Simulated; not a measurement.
# SbSe3N: from a guess to a relaxed structure

Aim: relax a trial structure of SbSe3N and see where it ends.

Method: DFT PBE, scalar-relativistic, plane waves, PAW.

### Step 1. The structure to begin with

The structure is tetragonal, space group P4mm (No. 99). Conventional cell: a = 4.578 Å, b = 4.578 Å, c = 6.531 Å, α = 90.00°, β = 90.00°, γ = 90.00°. Sb (site symmetry 4mm) is surrounded by 1 N at 2.29 Å and 4 Se at 2.57 Å. Se (site symmetry 2mm) is surrounded by 2 N at 2.55 Å and 2 Sb at 2.57 Å and 2 Se at 2.61 Å. Se (site symmetry 4mm) has 4 Se at 2.61 Å in its first shell of neighbours. 

As a file:

```cif
data_structure
_symmetry_space_group_name_H-M 'P4mm'
_symmetry_Int_Tables_number 99
_cell_length_a 4.5782
_cell_length_b 4.5782
_cell_length_c 6.5306
_cell_angle_alpha 90.000
_cell_angle_beta 90.000
_cell_angle_gamma 90.000
_cell_volume 136.88
loop_
_atom_site_label
_atom_site_type_symbol
_atom_site_symmetry_multiplicity
_atom_site_Wyckoff_symbol
_atom_site_fract_x
_atom_site_fract_y
_atom_site_fract_z
_atom_site_occupancy
Sb1 Sb 1 a 0.00000 0.00000 0.41912 1
Se1 Se 2 c 0.00000 0.50000 0.59783 1
Se2 Se 1 b 0.50000 0.50000 0.78993 1
N1 N 1 a 0.00000 0.00000 0.76929 1
```

A structure generator made this guess: random cell by space group and Wyckoff sites (P4mm, No. 99). The dimensions are guesses.

### Step 2. Probe: one point on a coarse mesh

Contents of input.yaml:

```yaml
crystal:
  lattice:
    - [4.57823108, 0.0, 0.0]
    - [0.0, 4.57823108, 0.0]
    - [0.0, 0.0, 6.53061234]
  atoms:
    - { symbol: Sb, position: [0.0, 0.0, 0.41911722] }
    - { symbol: Se, position: [0.0, 0.5, 0.59783304] }
    - { symbol: Se, position: [0.5, 0.0, 0.59783304] }
    - { symbol: Se, position: [0.5, 0.5, 0.78993128] }
    - { symbol: "N", position: [0.0, 0.0, 0.76929104] }
basis:
  ecutwfc: 420
kpoints:
  mp_grid: { grid: [4, 4, 4] }
hamiltonian:
  xc: pbe
scf:
  occupations: { method: gaussian, width: 0.1 }
  lower_state_search: "off"
output:
  forces: true
  stress: true
  eigenvalues: true
```

Run with:

```
$ dft run input.yaml --threads 1 --pin off --max-ram 2560MiB --backend cpu --events-out ev --progress --plain --runs-dir out
```

The log of the run, cut to the lines that bear on the results:

```text
[...]
SCF converged after 9 iterations
Free energy (F): -23269.544089 eV
[...]
E sigma→0 (E₀):  -23269.532270 eV
Entropy (-TS):   -0.023638 eV (-4.728 meV/atom)
Fermi energy:    6.769337 eV
[...]
--- Forces (eV/Å), atoms counted from 1 ---
  atom   1  Sb    -0.00000000    -0.00000000    -1.63229843
  atom   2  Se     0.00000000    -0.00000000     2.24301742
  atom   3  Se     0.00000000     0.00000000     2.24301742
  atom   4  Se    -0.00000000    -0.00000000    -0.64570197
  atom   5  N     -0.00000000    -0.00000000    -2.20801237
[...]
--- Stress (GPa, compression-positive) ---
       15.687042       0.000000       0.000000
        0.000000      15.687042       0.000000
        0.000000       0.000000      -2.202933
  P = ⅓ Tr σ = 9.7237 GPa (97.237 kbar)
--- Band table (eV; the first three rows and the last of 18) ---
[...]
```

Wall time 17 s (1 thread of Arm Neoverse N1, shared host); peak memory 0.37 GiB.

Read-out: pressure 9.7 GPa, largest force 2.24 eV/Å, gap on this mesh none (metal). A guess like this is first relaxed loosely on the coarse mesh.

[end of part 1 of 3]
